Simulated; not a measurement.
# ZrB: the effect of functional

ZrB:

```xyz
2
Lattice="0.0000 2.3556 2.3556 2.3556 0.0000 2.3556 2.3556 2.3556 0.0000" Properties=species:S:1:pos:R:3 pbc="T T T"
Zr    0.0000    0.0000    0.0000
B     2.3556    2.3556    2.3556
```

The cell isn't the ideal one: volume scaled by 1.04.

Alike in all runs:

- Program: an electronic-structure code
- Task: single point
- Potentials or basis: built-in PAW
- k mesh: 10 × 10 × 10
- Occupations: fermi-dirac, width 0.05 eV
- Spin: no spin polarisation

| functional | cutoff | pressure (GPa) |
| --- | --- | --- |
| LDA | 420 eV (not typed: the program's choice for these potentials) | 15.2 |
| PBE | 420 eV (not typed: the program's choice for these potentials) | 24.2 |
| PBEsol | 420 eV (not typed: the program's choice for these potentials) | ? |
| r2SCAN | 500 eV (not typed: the program's choice for these potentials) | 25.8 |

Q: What does the run with functional PBEsol give?

A: Pressure 19.1 GPa.

Caveats: the PAW data sets come from PBE, with cores solved anew for the run's functional, which leaves a small shift of forces and pressure (some runs).

Wall-clock times with 2 atoms in the input: PBE single point, 0.66 s; PBEsol single point, 0.7 s; LDA single point, 0.87 s; r2SCAN single point, 1.4 s. They ran on 2 threads of Arm Neoverse V1. The times give a sense of scale, and aren't a controlled comparison. The hosts were shared, and the program was a development build.
